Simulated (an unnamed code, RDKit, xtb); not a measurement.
# Which structure has the formula Si3H3F2?

Given the formula Si3H3F2 (odd number of electrons) and nothing else, which arrangement of the atoms is the most stable in the gas at 298.15 K, and what are its properties?

The funnel: GFN2-xTB relaxations, single points with a density functional, relaxations at B3LYP/6-31G*, harmonic vibrations, and a last energy at a higher level. All values are calculated.

5 further runs of the same task are left out: 5 set aside as unsound or not needed.

### 1 Candidates

All bonding patterns within simple valence rules are listed by program: one Lewis structure each, at most two rings and one unusual centre or charged pair. O–O, O–halogen and N–halogen bonds and N–N–N chains are not drawn. That gives 24 candidates.

c010 F[SiH][Si@H](F)[SiH]; c042 F[Si](F)=[Si][SiH3]; c055 F[SiH](F)[Si]=[SiH2]; c063 F/[SiH]=[Si]/[SiH2]F; c064 F[Si](F)[SiH2][SiH]; c088 F/[Si]=[Si](/F)[SiH3]; c109 F/[SiH]=[Si]\[SiH2]F; c145 F[Si]1(F)[SiH][SiH2]1; c186 F[Si][Si@H](F)[SiH2]; c241 F[Si@H]1[SiH][Si@@H]1F; c298 F/[SiH]=[Si](\F)[SiH2]; c318 F[Si](F)([SiH])[SiH2]; c349 F/[Si]=[Si](\F)[SiH3]; c356 F[Si@@H]1[SiH][Si@@H]1F; c522 F/[Si]=[SiH]/[SiH2]F; c531 F[Si](F)=[SiH][SiH2]; c637 F[Si]1[SiH2][Si@@H]1F; c673 F[SiH](F)[SiH]=[SiH]; c758 F[SiH]/[SiH]=[SiH]/F; c860 F[SiH]/[SiH]=[SiH]\F; c881 F[SiH2][Si](F)=[SiH]; c896 F/[SiH]=[Si](/F)[SiH2]; c906 F/[Si]=[SiH]\[SiH2]F; c973 F[Si][SiH2][SiH]F.

Candidates are built by distance geometry, with a force field where one applies, in up to four conformers (letters a to d). 10 starts with atoms placed at random are added, to find patterns that the rules miss.

### 2 Search with GFN2-xTB

All 84 starts are relaxed the same way. One of them, c109b (enumerated, embedded by distance geometry and MMFF94), in full:

start.xyz reads:

```xyz
8
c109b
F     -1.614497     1.055724    -2.938630
F      0.429027    -1.942308    -1.049753
Si    -0.347672     1.952349    -3.016050
Si     1.391750     0.951317    -2.021548
Si     1.178697    -1.314284    -2.310459
H     -0.599019     3.240563    -2.511382
H      0.441492    -1.584931    -3.595812
H      2.584938    -1.903435    -2.460534
```

Run with:

```sh
$ xtb start.xyz --gfn 2 --opt --uhf 1
```

What it wrote, cut to the lines that bear on the results:

```text
* xtb version 6.7.1
[...]
          :  # basis functions                  41          :
[...]
          :  # electrons                        29          :
[...]
          :  Hamiltonian                  GFN2-xTB          :
[...]
          :  net charge                          0          :
          :  unpaired electrons                  1          :
[...]
   *** convergence criteria satisfied after 16 iterations ***
[...]
   *** GEOMETRY OPTIMIZATION CONVERGED AFTER 26 ITERATIONS ***
[...]
   *** convergence criteria satisfied after 3 iterations ***
[...]
         ::                     SUMMARY                     ::
         :::::::::::::::::::::::::::::::::::::::::::::::::::::
         :: total energy             -16.220588773841 Eh    ::
         :: gradient norm              0.001084544956 Eh/a0 ::
         :: HOMO-LUMO gap              1.459431149030 eV    ::
         ::.................................................::
         :: SCC energy               -16.283919929501 Eh    ::
         :: -> isotropic ES            0.046946608046 Eh    ::
         :: -> anisotropic ES         -0.009210414294 Eh    ::
         :: -> anisotropic XC         -0.015960559991 Eh    ::
         :: -> dispersion             -0.006218616566 Eh    ::
         :: repulsion energy           0.063331155659 Eh    ::
         :: add. restraining           0.000000000000 Eh    ::
         :: total charge              -0.000000000000 e     ::
         :::::::::::::::::::::::::::::::::::::::::::::::::::::
[...]
        15        1.0000           -0.2898536              -7.8873 (HOMO)
        16                         -0.2362205              -6.4279 (LUMO)
[...]
     #   Z          covCN         q      C6AA      α(0)
     1   9 F        0.704    -0.302    12.354     4.150
     2   9 F        0.705    -0.355    12.973     4.253
     3  14 Si       2.584     0.375   180.905    29.518
     4  14 Si       1.901     0.188   194.287    29.624
     5  14 Si       3.480     0.426   103.340    19.720
     6   1 H        0.918    -0.070     4.618     3.361
     7   1 H        0.918    -0.111     5.965     3.820
     8   1 H        0.916    -0.153     7.830     4.377
[...]
     #   Z sym  total        # sym  WBO       # sym  WBO       # sym  WBO
 ---------------------------------------------------------------------------
     1   9 F    1.162 --     3 Si   1.068
     2   9 F    1.073 --     5 Si   1.010
     3  14 Si   3.653 --     4 Si   1.546     1 F    1.068     6 H    0.887
                             5 Si   0.132
     4  14 Si   2.798 --     3 Si   1.546     5 Si   1.040
     5  14 Si   3.942 --     4 Si   1.040     2 F    1.010     8 H    0.877
                             7 H    0.875     3 Si   0.132
     6   1 H    0.994 --     3 Si   0.887
     7   1 H    0.988 --     5 Si   0.875
     8   1 H    0.976 --     5 Si   0.877
 ---------------------------------------------------------------------------
[...]
molecular dipole:
                 x           y           z       tot (Debye)
 q only:        0.779       1.766       0.003
   full:        0.378       1.242      -0.242       3.356
molecular quadrupole (traceless):
[...]
          | TOTAL ENERGY              -16.220588773841 Eh   |
          | GRADIENT NORM               0.001084544956 Eh/α |
          | HOMO-LUMO GAP               1.459431149030 eV   |
           -------------------------------------------------
[...]
```

### 3 Distinct minima at GFN2-xTB

84 of the 84 relaxations converged; 27 ended on a minimum already found. 57 distinct structures remain, the lowest 22 here:

| label | start | SMILES after | spin | energy (kcal/mol) |
| --- | --- | --- | --- | --- |
| c063b | drawn | F/[SiH]=[Si]/[SiH2]F | doublet | 0.0 |
| c063a | drawn | F/[SiH]=[Si]/[SiH2]F | doublet | 0.0 |
| c063c | drawn | F/[SiH]=[Si]/[SiH2]F | doublet | 0.1 |
| c088a | drawn | F/[Si]=[Si](/F)[SiH3] | doublet | 0.5 |
| c055b | drawn | F[SiH](F)[Si]=[SiH2] | doublet | 1.0 |
| c961 | random and drawn | F[Si][SiH][SiH2]F | doublet | 2.8 |
| c906c | drawn | F/[Si]=[SiH]\[SiH2]F | doublet | 3.0 |
| c881b | drawn and random | F[SiH2][Si](F)=[SiH] | doublet | 3.1 |
| c522a | drawn and random | F/[Si]=[SiH]/[SiH2]F | doublet | 3.4 |
| c522c | drawn | F/[Si]=[SiH]/[SiH2]F | doublet | 3.5 |
| c906b | drawn | F/[Si]=[SiH]\[SiH2]F | doublet | 3.8 |
| c055c | drawn | F[SiH](F)[Si]=[SiH2] | doublet | 4.7 |
| c673c | drawn | F[SiH](F)[SiH]=[SiH] | doublet | 6.2 |
| c109b | drawn | F/[SiH]=[Si]\[SiH2]F | doublet | 6.6 |
| c109a | drawn | F/[SiH]=[Si]\[SiH2]F | doublet | 6.6 |
| c109c | drawn | F/[SiH]=[Si]\[SiH2]F | doublet | 6.7 |
| c673d | drawn | F[SiH](F)[SiH]=[SiH] | doublet | 7.1 |
| c881a | drawn | F[SiH2][Si](F)=[SiH] | doublet | 8.7 |
| c349a | drawn | F/[Si]=[Si](\F)[SiH3] | doublet | 9.0 |
| c881d | drawn | F[SiH2][Si](F)=[SiH] | doublet | 9.0 |
| c349b | drawn | [F][Si][Si]([F])[SiH3] ‡ | doublet | 9.1 |
| c042a | drawn | F[Si](F)=[Si][SiH3] | doublet | 10.8 |

‡ marks the bonded skeleton alone, with all bonds drawn single: no Lewis structure was assigned that passes a check against the bond lengths.

GFN2-xTB has no spin polarisation, so it can't rank spin states and is rough for open shells.

### 4 Screening with a density functional

A choice of the minima (the low ones first, few conformers of a pattern, up to a cap) and the lowest that fell apart get a single point at r2SCAN-D4/def2-SVP on the tight-binding geometry, and one at HF/STO-3G for comparison. Within 30 kcal/mol but not screened, among others: c063c, c109c, c349a, c881d, c349b, c042a, c298c, c531b, c531c, c301 and 27 more. The first, c063b:

input.yaml reads:

```yaml
crystal:
  periodic: [false, false, false]
  atoms:
    - {symbol: F, position_ang: [-0.506331, 4.228400, -0.519556]}
    - {symbol: F, position_ang: [-0.224047, -1.645757, 1.106983]}
    - {symbol: Si, position_ang: [-0.217164, 2.744048, -1.136223]}
    - {symbol: Si, position_ang: [-0.532882, 1.321422, 0.546998]}
    - {symbol: Si, position_ang: [-0.145551, -0.802629, -0.283091]}
    - {symbol: H, position_ang: [0.092130, 3.263609, -2.483418]}
    - {symbol: H, position_ang: [-1.160760, -1.495991, -1.088020]}
    - {symbol: H, position_ang: [1.143904, -1.262167, -0.813688]}
basis:
  gaussian:
    orbitals: def2-SVP
magnetization:
  spin_polarized: true
  initial_magnetization: 1
hamiltonian:
  xc: {name: r2SCAN}
  dispersion: d4
scf:
  lower_state_search: off
output: {orbitals: {seedname: orbitals}}
```

Run with:

```sh
$ dft run input.yaml --threads 2 --pin off --max-ram 4350MiB --events-out events.jsonl --progress --plain --runs-dir runs
```

What it wrote, cut to the lines that bear on the results:

```text
Warning: RAYON_NUM_THREADS=2 ignored (pool sized by the plan → 2); use --threads N
Functional definition: r2SCAN
  name "r2SCAN"
[...]
1058 factors; their error is unknown
[...]
mean field -29099.21596520 eV, -1069.3764625641 hartree, gradient 8.7e-6 eV, S^2 0.757739; 0 other end points of the search recorded, 0 dependent functions left out
reference -29099.21597681 eV, -1069.3764629908 hartree; 32, 31 occupied and 65, 66 virtual orbitals, 1058 factors
Total energy: -29099.26630063 eV, -1069.3783123570 hartree
Checks for a lower state left out: stability, starts, cluster_reference, orbital_swaps, neighbouring_geometries, increment
```

Wall time 2.3 s (2 threads of Intel Xeon 6975P-C (Granite Rapids), shared host).

Relative energies in kcal/mol, each column from its lowest structure that stays in one piece:

| label | SMILES | spin | GFN2-xTB | HF/STO-3G | r2SCAN-D4/def2-SVP |
| --- | --- | --- | --- | --- | --- |
| c055c | F[SiH](F)[Si]=[SiH2] | doublet | 4.7 | 15.8 | 0.0 |
| c055b | F[SiH](F)[Si]=[SiH2] | doublet | 1.0 | 22.4 | 1.2 |
| c109a | F/[SiH]=[Si]\[SiH2]F | doublet | 6.6 | 20.8 | 2.1 |
| c673d | F[SiH](F)[SiH]=[SiH] | doublet | 7.1 | 13.4 | 2.2 |
| c088a | F/[Si]=[Si](/F)[SiH3] | doublet | 0.5 | 1.2 | 2.3 |
| c961 | F[Si][SiH][SiH2]F | doublet | 2.8 | 0.7 | 2.4 |
| c906c | F/[Si]=[SiH]\[SiH2]F | doublet | 3.0 | 0.9 | 2.7 |
| c673c | F[SiH](F)[SiH]=[SiH] | doublet | 6.2 | 13.6 | 2.9 |
| c906b | F/[Si]=[SiH]\[SiH2]F | doublet | 3.8 | 1.1 | 3.1 |
| c522a | F/[Si]=[SiH]/[SiH2]F | doublet | 3.4 | 0.0 | 3.4 |
| c109b | F/[SiH]=[Si]\[SiH2]F | doublet | 6.6 | 22.5 | 3.5 |
| c522c | F/[Si]=[SiH]/[SiH2]F | doublet | 3.5 | 0.1 | 4.0 |
| c063b | F/[SiH]=[Si]/[SiH2]F | doublet | 0.0 | 24.8 | 5.3 |
| c063a | F/[SiH]=[Si]/[SiH2]F | doublet | 0.0 | 25.6 | 6.5 |
| c881b | F[SiH2][Si](F)=[SiH] | doublet | 3.1 | 17.9 | 6.7 |
| c881a | F[SiH2][Si](F)=[SiH] | doublet | 8.7 | 17.2 | 8.7 |
| c266 | F[SiH](F)[Si].[SiH2] | doublet | 50.0 | 70.3 | 53.9 |

### 5 Third filter: density-functional geometries

6 candidates are relaxed at B3LYP/6-31G* (chosen among the lowest in one piece). The first, c055c:

input.yaml reads:

```yaml
crystal:
  periodic: [false, false, false]
  atoms:
    - {symbol: F, position_ang: [3.455517, 0.491464, -0.501254]}
    - {symbol: F, position_ang: [3.177387, -0.048696, -2.891693]}
    - {symbol: Si, position_ang: [2.291022, 0.464630, -1.633770]}
    - {symbol: Si, position_ang: [0.575917, -1.016933, -1.167423]}
    - {symbol: Si, position_ang: [1.598113, -2.938745, -0.704538]}
    - {symbol: H, position_ang: [2.160165, 1.883916, -1.933472]}
    - {symbol: H, position_ang: [2.844480, -3.729459, -0.560228]}
    - {symbol: H, position_ang: [0.625399, -3.999576, -0.361477]}
basis:
  gaussian:
    orbitals: 6-31G_st_-spherical.json
magnetization:
  spin_polarized: true
  initial_magnetization: 1
hamiltonian:
  xc: {name: B3LYP}
relax:
  f_tol: 0.003
```

The basis set 6-31G* is read from a file made from the Basis Set Exchange's data (not shown).

Run with:

```sh
$ dft run input.yaml --threads 2 --pin off --max-ram 4350MiB --events-out events.jsonl --progress --plain --runs-dir runs
```

What it wrote, cut to the lines that bear on the results:

```text
Warning: RAYON_NUM_THREADS=2 ignored (pool sized by the plan → 2); use --threads N
[...]
Functional definition: B3LYP
  name "B3LYP"
[...]
891 factors; integrals over basis functions are off by at most 6.9e-4 eV
[...]
mean field -29115.50642659 eV, -1069.9751259781 hartree, gradient 1.9e-6 eV, S^2 0.754170; 3 other end points of the search recorded, 0 dependent functions left out
[...]
reference -29115.50669440 eV, -1069.9751358201 hartree; 32, 31 occupied and 56, 57 virtual orbitals, 891 factors
relax step   1: F+E_penalty+E_count = -29115.50642659 eV  Δ(F+E_penalty+E_count) = +0.000e0 eV  max|allowed force component| = 2.504e0 eV/Å  Δτ_max = 0.0000 Å  (90 SCF iters, accepted)
[...]
relax step   7: F+E_penalty+E_count = -29115.99635637 eV  Δ(F+E_penalty+E_count) = -1.657e-2 eV  max|allowed force component| = 3.065e-1 eV/Å  Δτ_max = 0.1212 Å  (39 SCF iters, accepted)
[...]
reference -29116.06291698 eV, -1069.9955766226 hartree; 32, 31 occupied and 56, 57 virtual orbitals, 891 factors
Total energy: -29116.06291698 eV, -1069.9955766226 hartree
Atom 0 at     3.101840     1.128881    -0.193533 Å, force     0.000135     0.000024     0.000215 eV/Å
Atom 1 at     3.625622    -0.558888    -2.087964 Å, force     0.000194    -0.000213    -0.000062 eV/Å
Atom 2 at     2.453344     0.360598    -1.456640 Å, force    -0.000051     0.000486    -0.000385 eV/Å
Atom 3 at     0.544950    -0.864009    -0.750155 Å, force    -0.000373     0.000192     0.000131 eV/Å
Atom 4 at     1.522283    -2.889505    -0.802106 Å, force    -0.000329     0.000190     0.000049 eV/Å
Atom 5 at     2.135807     1.390762    -2.481871 Å, force    -0.000028    -0.000508     0.000219 eV/Å
Atom 6 at     2.370727    -3.397830    -1.917074 Å, force     0.000226    -0.000045    -0.000102 eV/Å
Atom 7 at     0.973429    -4.063408    -0.064511 Å, force     0.000227    -0.000125    -0.000066 eV/Å
Dipole moment:    -0.199009    -0.291375    -0.064889 e Å
```

It took 82 s on 2 threads of Intel Xeon 6975P-C (Granite Rapids), shared host.

Energy change by step (eV): 0.0000, -0.3456, -0.3932, -0.4208, -0.4497, -0.4734, -0.4899, -0.5043, -0.5015, -0.5094, -0.5128, -0.5155, -0.5248, -0.5371, -0.5304, -0.5466, -0.5511, -0.5522, -0.5548, -0.5555, -0.5561, -0.5562, -0.5562, -0.5562, -0.5562, -0.5562.

After the run. Bond lengths: F1–Si3 1.614 Å, F2–Si3 1.618 Å, Si3–Si4 2.375 Å, Si4–Si5 2.250 Å, Si3–H6 1.488 Å, Si5–H7 1.490 Å, Si5–H8 1.491 Å. Angles: F1–Si3–F2 106.5°, F1–Si3–Si4 109.6°, F2–Si3–Si4 113.9°, Si3–Si4–Si5 96.2°, F1–Si3–H6 107.2°, F2–Si3–H6 106.2°, Si4–Si3–H6 113.0°, Si4–Si5–H7 124.9°, Si4–Si5–H8 122.5°, H7–Si5–H8 108.1°.

### 6 The relaxed candidates

| label | spin | r2SCAN-D4/def2-SVP (kcal/mol) | B3LYP/6-31G*, relaxed (kcal/mol) | time |
| --- | --- | --- | --- | --- |
| c055c | doublet | 0.0 | 0.0 | 82 s |
| c055b | doublet | 1.2 | 0.0 | 69 s |
| c673d | doublet | 2.2 | 1.2 | 1.9 min |
| c961 | doublet | 2.4 | 4.3 | 74 s |
| c088a | doublet | 2.3 | 5.4 | 59 s |
| c109a | doublet | 2.1 | 6.6 | 62 s |

c055c: Bond lengths: F1–Si3 1.614 Å, F2–Si3 1.618 Å, Si3–Si4 2.375 Å, Si4–Si5 2.250 Å, Si3–H6 1.488 Å, Si5–H7 1.490 Å, Si5–H8 1.491 Å. Angles: F1–Si3–F2 106.5°, F1–Si3–Si4 109.6°, F2–Si3–Si4 113.9°, Si3–Si4–Si5 96.2°, F1–Si3–H6 107.2°, F2–Si3–H6 106.2°, Si4–Si3–H6 113.0°, Si4–Si5–H7 124.9°, Si4–Si5–H8 122.5°, H7–Si5–H8 108.1°.

c055b: Bond lengths: F1–Si3 1.615 Å, F2–Si3 1.614 Å, Si3–Si4 2.369 Å, Si4–Si5 2.248 Å, Si3–H6 1.489 Å, Si5–H7 1.490 Å, Si5–H8 1.493 Å. Angles: F1–Si3–F2 106.0°, F1–Si3–Si4 108.5°, F2–Si3–Si4 111.2°, Si3–Si4–Si5 94.7°, F1–Si3–H6 106.3°, F2–Si3–H6 107.8°, Si4–Si3–H6 116.4°, Si4–Si5–H7 123.4°, Si4–Si5–H8 124.0°, H7–Si5–H8 108.1°.

c673d: Bond lengths: F1–Si3 1.612 Å, F2–Si3 1.609 Å, Si3–Si4 2.347 Å, Si4–Si5 2.294 Å, Si3–H6 1.485 Å, Si4–H7 1.496 Å, Si5–H8 1.523 Å. Angles: F1–Si3–F2 107.4°, F1–Si3–Si4 108.9°, F2–Si3–Si4 109.4°, Si3–Si4–Si5 126.5°, F1–Si3–H6 107.7°, F2–Si3–H6 107.6°, Si4–Si3–H6 115.6°, Si3–Si4–H7 107.3°, Si5–Si4–H7 119.7°, Si4–Si5–H8 93.8°.

c961: Bond lengths: F2–Si4 1.632 Å, Si3–Si4 2.385 Å, F1–Si5 1.621 Å, Si3–Si5 2.350 Å, Si3–H6 1.500 Å, Si5–H7 1.490 Å, Si5–H8 1.490 Å. Angles: F2–Si4–Si3 100.6°, Si4–Si3–Si5 134.6°, F1–Si5–Si3 110.2°, Si4–Si3–H6 113.1°, Si5–Si3–H6 107.7°, F1–Si5–H7 107.9°, F1–Si5–H8 108.6°, Si3–Si5–H7 111.3°, Si3–Si5–H8 109.8°, H7–Si5–H8 108.9°.

### 7 Are they minima? Harmonic frequencies

The lowest few in one piece go on as finalists (c088a, c109a drop out). Harmonic vibrations at B3LYP/6-31G* test each finalist and give the zero-point energy and the thermal terms. The first, c055c:

input.yaml reads:

```yaml
crystal:
  periodic: [false, false, false]
  atoms:
    - {symbol: F, position_ang: [3.101840, 1.128881, -0.193533]}
    - {symbol: F, position_ang: [3.625622, -0.558888, -2.087964]}
    - {symbol: Si, position_ang: [2.453344, 0.360598, -1.456640]}
    - {symbol: Si, position_ang: [0.544950, -0.864009, -0.750155]}
    - {symbol: Si, position_ang: [1.522283, -2.889505, -0.802106]}
    - {symbol: H, position_ang: [2.135807, 1.390762, -2.481871]}
    - {symbol: H, position_ang: [2.370727, -3.397830, -1.917074]}
    - {symbol: H, position_ang: [0.973429, -4.063408, -0.064511]}
basis:
  gaussian:
    orbitals: 6-31G_st_-spherical.json
hamiltonian:
  xc: {name: B3LYP}
magnetization:
  spin_polarized: true
  initial_magnetization: 1
scf:
  lower_state_search: off
phonons: {}
```

The basis set 6-31G* is read from a file made from the Basis Set Exchange's data (not shown).

Run with:

```sh
$ dft run input.yaml --threads 2 --pin off --max-ram 4350MiB --events-out events.jsonl --progress --plain --runs-dir runs
```

What it wrote, cut to the lines that bear on the results:

```text
Warning: RAYON_NUM_THREADS=2 ignored (pool sized by the plan → 2); use --threads N
Functional definition: B3LYP
  name "B3LYP"
[...]
895 factors; integrals over basis functions are off by at most 5.4e-4 eV
[...]
mean field -29116.06258541 eV, -1069.9955644377 hartree, gradient 6.5e-6 eV, S^2 0.774604; 0 other end points of the search recorded, 0 dependent functions left out
[...]
reference -29116.06284931 eV, -1069.9955741359 hartree; 32, 31 occupied and 56, 57 virtual orbitals, 895 factors
[...]
895 factors; integrals over basis functions are off by at most 5.4e-4 eV
[...]
mean field -29116.06256263 eV, -1069.9955636006 hartree, gradient 1.6e-6 eV, S^2 0.774598; 0 other end points of the search recorded, 0 dependent functions left out
[...]
reference -29116.06282651 eV, -1069.9955732980 hartree; 32, 31 occupied and 56, 57 virtual orbitals, 895 factors
[...]
Atom 1 at     3.625622    -0.558888    -2.087964 Å, force     0.000138    -0.000093    -0.000068 eV/Å
Atom 2 at     2.453344     0.360598    -1.456640 Å, force    -0.000018     0.000416    -0.000541 eV/Å
Atom 3 at     0.544950    -0.864009    -0.750155 Å, force    -0.000305     0.000205     0.000141 eV/Å
Atom 4 at     1.522283    -2.889505    -0.802106 Å, force    -0.000254     0.000166     0.000283 eV/Å
Atom 5 at     2.135807     1.390762    -2.481871 Å, force    -0.000040    -0.000499     0.000112 eV/Å
Atom 6 at     2.370727    -3.397830    -1.917074 Å, force     0.000241    -0.000009    -0.000186 eV/Å
Atom 7 at     0.973429    -4.063408    -0.064511 Å, force     0.000122    -0.000137    -0.000114 eV/Å
Dipole moment:    -0.199024    -0.291371    -0.064889 e Å
Vibrations: 34.49 91.82 151.61 230.18 291.12 332.18 388.08 394.91 475.24 517.02 828.33 842.70 864.45 949.76 963.76 2220.67 2244.97 2252.02 cm⁻¹, zero-point energy 0.872434 eV
Checks for a lower state left out: stability, starts, cluster_reference, orbital_swaps, neighbouring_geometries, increment
```

Run time: 84 s. Hardware: 2 threads of Intel Xeon 6975P-C (Granite Rapids), shared host.

### 8 Thermal terms of the finalists

At 298.15 K and 1 atm, ideal gas, rigid rotor and harmonic oscillator:

| label | SMILES | spin | point group | lowest mode (cm⁻¹) | zero-point (kcal/mol) | G − E (kcal/mol) |
| --- | --- | --- | --- | --- | --- | --- |
| c055c | F[SiH](F)[Si]=[SiH2] | doublet | C1 | 34 | 20.1 | -1.8 |
| c055b | F[SiH](F)[Si]=[SiH2] | doublet | C1 | 37 | 20.1 | -1.9 |
| c673d | [F][SiH]([F])[SiH][SiH] ‡ | doublet | C1 | 33 | 19.5 | -2.8 |
| c961 | F[Si][SiH][SiH2]F | doublet | C1 | 29 | 19.7 | -3.5 |

Chiral structures get −RT ln 2 for their mirror image.

‡ marks the bonded skeleton alone, with all bonds drawn single: no Lewis structure was assigned that passes a check against the bond lengths.

### 9 Last filter: a higher level

Single points at CCSD(T)/def2-SVP on the refined geometries decide the order.

c055c, CCSD(T)/def2-SVP:

Changes to input.yaml since step 7:

```diff
@@ -12,11 +12,5 @@
 basis:
-  gaussian:
-    orbitals: 6-31G_st_-spherical.json
-hamiltonian:
-  xc: {name: B3LYP}
-magnetization:
-  spin_polarized: true
-  initial_magnetization: 1
-scf:
-  lower_state_search: off
-phonons: {}
+  gaussian: {orbitals: def2-SVP}
+magnetization: {spin_polarized: true, initial_magnetization: 1}
+scf: {omitted_lower_state_checks: [cluster_reference]}
+correlation: {method: ccsd_t, frozen_orbitals: {Si: 5, F: 1, H: 0}}
```

Run with:

```sh
$ dft run input.yaml --threads 2 --pin off --max-ram 4350MiB --events-out events.jsonl --progress --plain --runs-dir runs
```

What it wrote, cut to the lines that bear on the results:

```text
Warning: RAYON_NUM_THREADS=2 ignored (pool sized by the plan → 2); use --threads N
Functional definition: HF
  name "HF"
[...]
910 factors; integrals over basis functions are off by at most 1.1e-3 eV
[...]
mean field -29035.18175735 eV, -1067.0232488295 hartree, gradient 2.0e-6 eV, S^2 1.054625; 5 other end points of the search recorded, 0 dependent functions left out
17 core orbitals not correlated: weight in the atoms' cores, before any rotation towards them, 1.000 or more for the frozen orbitals, at most 0.000 for the correlated occupied ones
reference -29035.18175735 eV, -1067.0232488295 hartree; 15, 14 occupied and 65, 66 virtual orbitals, 910 factors
second order -16.78264970 eV of doubles, -0.00000000 eV of singles
cycle   1  -17.46159541 eV  change   -6.8e-1 eV  update   1.2e-1
[...]
cycle  17  -18.24120011 eV  change    1.5e-5 eV  update   3.1e-5
perturbative correction -0.45400884 eV, -0.0166845172 hartree
Total energy: -29053.87696630 eV, -1067.7102850865 hartree
Checks for a lower state left out: cluster_reference
```

Wall time 18 s (2 threads of Intel Xeon 6975P-C (Granite Rapids), shared host); peak memory 0.67 GiB.

[end of part 1 of 2]
